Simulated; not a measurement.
# NbIn2Se3: further runs on a relaxed guess, part 3 of 3

The task, for NbIn2Se3: see whether it has a gap, which orbitals make up the states near it and how charge is shared, tighten the relaxation and test it by its phonons.

DFT PBE, scalar-relativistic, plane waves, PAW.

## Step 6: Force constants and dispersion

Input file input.yaml:

```yaml
crystal:
  lattice:
    - [3.6723530768, 0.0, 0.0]
    - [-1.8361765384, 3.1803510562, 0.0]
    - [0.0, 0.0, 13.30721153]
  atoms:
    - { symbol: Nb, position: [0.0, 0.0, 0.5] }
    - { symbol: In, position: [0.3333333333, 0.6666666667, 0.1477701062] }
    - { symbol: In, position: [0.6666666667, 0.3333333333, 0.8522298938] }
    - { symbol: Se, position: [0.3333333333, 0.6666666667, 0.6199068109] }
    - { symbol: Se, position: [0.6666666667, 0.3333333333, 0.3800931891] }
    - { symbol: Se, position: [0.0, 0.0, 0.0] }
basis:
  ecutwfc: 420
kpoints:
  mp_grid: { grid: [12, 12, 4] }
hamiltonian:
  xc: pbe
scf:
  occupations: { method: fermi_dirac, width: 0.15 }
output:
  eigenvalues: true
phonons:
  method: dfpt
  eigenvectors: true
  qmesh: [2, 2, 1]
  temperatures: { t_max: 1000, t_step: 100 }
  qpath:
    path:
      - [[0.0, 0.0, 0.0], [0.5, 0.0, 0.0], [0.33333333, 0.33333333, 0.0], [0.0, 0.0, 0.0], [0.0, 0.0, 0.5], [0.5, 0.0, 0.5], [0.33333333, 0.33333333, 0.5], [0.0, 0.0, 0.5]]
      - [[0.5, 0.0, 0.5], [0.5, 0.0, 0.0]]
      - [[0.33333333, 0.33333333, 0.5], [0.33333333, 0.33333333, 0.0]]
    npoints: 8
```

Command:

```console
$ dft run input.yaml --threads 1 --pin off --max-ram 2560MiB --backend cpu --events-out ev --progress --plain --runs-dir out
```

Standard output:

```text
Warning: RAYON_NUM_THREADS=1 ignored (pool sized by the plan → 1); use --threads N
band count auto-derived: 54 (N_el = 87.0; filled up to band 44; 53 by the electrons, moments and atoms)
Engine: dft, x86_64-unknown-linux-gnu
Pseudopotentials: kind: paw
Pseudopotential: Nb, paw, valence charge 13, recommended cutoff 420 eV (normal), Nb.paw
Pseudopotential: In, paw, valence charge 13, recommended cutoff 420 eV (normal), In.paw
Pseudopotential: Se, paw, valence charge 16, recommended cutoff 420 eV (normal), Se.paw
Functional definition: PBE
  parameter kappa = 0.804
  parameter beta = 0.06672455060314922
  exchange = pbe_x(kappa = kappa, mu = beta*pi^2/3)
  correlation = pbe_c(beta = beta)
Crystal: 6 atoms, lattice volume = 155.420 Å³
Basis set: ecut = 420 eV, 3045 PW (Γ), exchange–correlation on 50×50×180 points (8 copies of the dense FFT grid, shifted against one another)
Bands: 54, of which v1, the nominal top of the filled ones, is band 44 counted from 1 (43 counted from 0)
Symmetry: 12 space group operations
k-points: 69 of 576
Non-local potential: Nb, projectors of the file, l = 0: 3, l = 1: 2, l = 2: 2, l = 3: 1
Non-local potential: In, projectors of the file, l = 0: 2, l = 1: 2, l = 2: 2, l = 3: 2
Non-local potential: Se, projectors of the file, l = 0: 2, l = 1: 2, l = 2: 3, l = 3: 1
PAW form: soft (Blöchl's): semilocal exchange-correlation on the pseudo side does not see the compensation charge
PAW one-centre angular grid: Nb, 590 points (default); XC on 64 Gauss nodes
PAW one-centre angular grid: In, 590 points (default); XC on 64 Gauss nodes
PAW one-centre angular grid: Se, 590 points (default); XC on 64 Gauss nodes
Initial density: superposition of atomic densities (neutral atoms: chi_scale 0, normalization atom), corrected by the library's trained network
Initial wavefunctions: pseudopotential atomic-orbital guess
Functional: x = pbe(κ = 0.804, μ = 0.2195149727645171), c = pbe(β = 0.06672455060314922)
SCF iter   1: F=—  HF=-32158.174755 eV  |F-HF|=—  |Δ(HF+E_count)|=         —  Δρ=2.45e-3  dr2=1.08e-2  ethr=1.77e-3  ⟨swp⟩=6.6  Hψ=13420  notcnv=0  defer=2
preconditioner: auto → LDOS  [metal: Δε(μ)=0.007 eV  Ē_g=11.945 eV  σ=0.150 eV  W_gap=0.01  n_scr=52 (ndim 8)  ℏωp=20.8 eV  f_vac=0.023  D(μ)=2.86/eV (n_scr^D=6)  β→1.0]
SCF iter   2: F=—  HF=-32158.177566 eV  |F-HF|=—  |Δ(HF+E_count)|=   2.81e-3  Δρ=6.96e-4  dr2=1.27e-3  ethr=1.24e-5  ⟨swp⟩=2.3  Hψ=6156  notcnv=0  defer=2
SCF iter   3: F=—  HF=-32158.177395 eV  |F-HF|=—  |Δ(HF+E_count)|=   1.71e-4  Δρ=3.99e-4  dr2=5.57e-4  ethr=1.45e-6  ⟨swp⟩=2.0  Hψ=6789  notcnv=0  defer=2
SCF iter   4: F=—  HF=-32158.177265 eV  |F-HF|=—  |Δ(HF+E_count)|=   1.30e-4  Δρ=1.52e-4  dr2=6.29e-5  ethr=6.40e-7  ⟨swp⟩=2.0  Hψ=5072  notcnv=0  defer=2
SCF iter   5: F=—  HF=-32158.177249 eV  |F-HF|=—  |Δ(HF+E_count)|=   1.60e-5  Δρ=3.66e-5  dr2=3.34e-6  ethr=7.23e-8  ⟨swp⟩=2.5  Hψ=5818  notcnv=0  defer=2
SCF iter   6: F=—  HF=-32158.177248 eV  |F-HF|=—  |Δ(HF+E_count)|=   1.41e-6  Δρ=5.07e-6  dr2=7.18e-8  ethr=3.84e-9  ⟨swp⟩=2.0  Hψ=5424  notcnv=0  defer=2
SCF iter   7: F=—  HF=-32158.177248 eV  |F-HF|=—  |Δ(HF+E_count)|=   7.86e-9  Δρ=9.99e-7  dr2=3.09e-9  ethr=8.25e-11  ⟨swp⟩=2.0  Hψ=6026  notcnv=0  defer=2
SCF iter   8: F=—  HF=-32158.177248 eV  |F-HF|=—  |Δ(HF+E_count)|=  6.40e-10  Δρ=3.15e-7  dr2=1.38e-10  ethr=3.56e-12  ⟨swp⟩=2.0  Hψ=6736  notcnv=0  defer=2
SCF iter   9: F=—  HF=-32158.177248 eV  |F-HF|=—  |Δ(HF+E_count)|=  1.09e-11  Δρ=9.91e-8  dr2=1.88e-11  ethr=1.00e-12  ⟨swp⟩=2.0  Hψ=6661  notcnv=0  defer=2
SCF iter  10: F=-32158.177248 eV  HF=-32158.177248 eV  |F-HF|=3.64e-12  |Δ(HF+E_count)|=  3.64e-12  Δρ=3.30e-8  dr2=3.21e-12  ethr=1.00e-12  ⟨swp⟩=5.9  Hψ=14611  notcnv=0
SCF 1 converged in 10 iterations: F = -32158.177248 eV  dr2 = 3.21e-12
phonons: the bands overlap, so this run is a metal and interpolates without the dipole-dipole term. If the crystal is really an insulator or semiconductor, its LO-TO splitting is missing
NSCF: frozen V_eff on 69 k-points
NSCF: frozen V_eff on 164 k-points
DFPT response loops at q = (0, 0, 0) (fractional): preconditioner auto → Kerker (q_TF=auto, 2.477 Å⁻¹) (partly filled bands, converged f_vac=0.021); β = 1.00, the filter's whole step (`scf.mixing.beta` (0.50) is not read by the response loops under this deck's `scf.mixing.preconditioner`; to damp them name `kerker` or `kerker_dos`, under which they read `scf.mixing.beta`, and type it under 1.00, their step now; both keys bind the ground state too); Broyden in place of MSR1
the response loops of the zone centre start from zero, take more passes and end by a threshold: the memory limit or budget leaves too little room for the subspace of the ground state's own states beside the solves, or none could be made (phonons.method)
NSCF: frozen V_eff on 328 k-points
DFPT response loops at q = (0, -0.5, 0) (fractional): mixed as the last ones told, above
phonons.qmesh, q = [0.0000, -0.5000, 0.0000]: its response loops start from zero, take more passes and end by a threshold: the memory limit or budget leaves too little room for the subspace of the ground state's own states beside the solves, or none could be made (phonons.method)
```

Wall time 35 min (1 thread of Intel Xeon 6975P-C (Granite Rapids), shared host).

The run hit its time limit, so its numbers aren't used.

## Step 7: Linear response at Γ

Changes to input.yaml since step 6:

```diff
@@ -25,9 +25 @@
   eigenvectors: true
-  qmesh: [2, 2, 1]
-  temperatures: { t_max: 1000, t_step: 100 }
-  qpath:
-    path:
-      - [[0.0, 0.0, 0.0], [0.5, 0.0, 0.0], [0.33333333, 0.33333333, 0.0], [0.0, 0.0, 0.0], [0.0, 0.0, 0.5], [0.5, 0.0, 0.5], [0.33333333, 0.33333333, 0.5], [0.0, 0.0, 0.5]]
-      - [[0.5, 0.0, 0.5], [0.5, 0.0, 0.0]]
-      - [[0.33333333, 0.33333333, 0.5], [0.33333333, 0.33333333, 0.0]]
-    npoints: 8
```

Command:

```console
$ dft run input.yaml --threads 1 --pin off --max-ram 2560MiB --backend cpu --events-out ev --progress --plain --runs-dir out
```

Standard output:

```text
Warning: RAYON_NUM_THREADS=1 ignored (pool sized by the plan → 1); use --threads N
band count auto-derived: 54 (N_el = 87.0; filled up to band 44; 53 by the electrons, moments and atoms)
[... 10 set-up lines as earlier in the session ...]
Crystal: 6 atoms, lattice volume = 155.420 Å³
Basis set: ecut = 420 eV, 3045 PW (Γ), exchange–correlation on 50×50×180 points (8 copies of the dense FFT grid, shifted against one another)
Bands: 54, of which v1, the nominal top of the filled ones, is band 44 counted from 1 (43 counted from 0)
[... 1 set-up line as earlier in the session ...]
k-points: 164 of 576 (irreducible under 2 space group operations, time reversal used)
[... 10 set-up lines as earlier in the session ...]
SCF iter   1: F=—  HF=-32158.174790 eV  |F-HF|=—  |Δ(HF+E_count)|=         —  Δρ=2.45e-3  dr2=1.08e-2  ethr=1.77e-3  ⟨swp⟩=6.6  Hψ=31901  notcnv=0  defer=3
preconditioner: auto → LDOS  [metal: Δε(μ)=0.007 eV  Ē_g=11.945 eV  σ=0.150 eV  W_gap=0.01  n_scr=52 (ndim 8)  ℏωp=20.8 eV  f_vac=0.023  D(μ)=2.86/eV (n_scr^D=6)  β→1.0]
SCF iter   2: F=—  HF=-32158.177565 eV  |F-HF|=—  |Δ(HF+E_count)|=   2.77e-3  Δρ=6.94e-4  dr2=1.26e-3  ethr=1.24e-5  ⟨swp⟩=2.3  Hψ=14713  notcnv=0  defer=3
SCF iter   3: F=—  HF=-32158.177395 eV  |F-HF|=—  |Δ(HF+E_count)|=   1.70e-4  Δρ=3.98e-4  dr2=5.56e-4  ethr=1.45e-6  ⟨swp⟩=2.0  Hψ=16126  notcnv=0  defer=3
SCF iter   4: F=—  HF=-32158.177265 eV  |F-HF|=—  |Δ(HF+E_count)|=   1.30e-4  Δρ=1.52e-4  dr2=6.33e-5  ethr=6.39e-7  ⟨swp⟩=2.0  Hψ=12006  notcnv=0  defer=3
SCF iter   5: F=—  HF=-32158.177247 eV  |F-HF|=—  |Δ(HF+E_count)|=   1.80e-5  Δρ=3.67e-5  dr2=3.37e-6  ethr=7.28e-8  ⟨swp⟩=2.5  Hψ=13831  notcnv=0  defer=3
SCF iter   6: F=—  HF=-32158.177248 eV  |F-HF|=—  |Δ(HF+E_count)|=   5.20e-7  Δρ=5.07e-6  dr2=7.22e-8  ethr=3.88e-9  ⟨swp⟩=2.0  Hψ=12910  notcnv=0  defer=3
SCF iter   7: F=—  HF=-32158.177248 eV  |F-HF|=—  |Δ(HF+E_count)|=   7.67e-9  Δρ=9.92e-7  dr2=3.06e-9  ethr=8.30e-11  ⟨swp⟩=2.0  Hψ=14314  notcnv=0  defer=3
SCF iter   8: F=—  HF=-32158.177248 eV  |F-HF|=—  |Δ(HF+E_count)|=  6.29e-10  Δρ=3.13e-7  dr2=1.37e-10  ethr=3.51e-12  ⟨swp⟩=2.0  Hψ=16024  notcnv=0  defer=3
SCF iter   9: F=—  HF=-32158.177248 eV  |F-HF|=—  |Δ(HF+E_count)|=  1.82e-11  Δρ=9.90e-8  dr2=1.89e-11  ethr=1.00e-12  ⟨swp⟩=2.0  Hψ=15847  notcnv=0  defer=3
SCF iter  10: F=-32158.177248 eV  HF=-32158.177248 eV  |F-HF|=0.00e0  |Δ(HF+E_count)|=  7.28e-12  Δρ=3.29e-8  dr2=3.19e-12  ethr=1.00e-12  ⟨swp⟩=5.7  Hψ=34415  notcnv=0
SCF 1 converged in 10 iterations: F = -32158.177248 eV  dr2 = 3.19e-12
DFPT response loops at Γ: preconditioner auto → Kerker (q_TF=auto, 2.477 Å⁻¹) (partly filled bands, converged f_vac=0.021); β = 1.00, the filter's whole step (`scf.mixing.beta` (0.50) is not read by the response loops under this deck's `scf.mixing.preconditioner`; to damp them name `kerker` or `kerker_dos`, under which they read `scf.mixing.beta`, and type it under 1.00, their step now; both keys bind the ground state too); Broyden in place of MSR1
the response loops of the zone centre start from zero, take more passes and end by a threshold: the memory limit or budget leaves too little room for the subspace of the ground state's own states beside the solves, or none could be made (phonons.method)
```

It took 12 min on 1 thread of Intel Xeon 6975P-C (Granite Rapids), shared host.

The run hit its time limit, so its numbers aren't used.

## Step 8: Summary of results

What follows sums up all 3 parts.

```
                 quantity                                    value
                      gap                             none (metal)
states at the Fermi level                     4.42 per eV per cell
            Bader charges  Nb +1.50, In +0.51, Se -0.88 to -0.81 e
```

**Reading.** It comes out metallic. Of the projected weight within 0.25 eV of the Fermi level, the largest part is Nb 4d (57 %) and Se 4p (29 %). Charge transfer between the atoms is strong (Bader charges up to 1.5 e). The final runs have no spin polarisation, so no magnetic state was tried and one may lie lower.
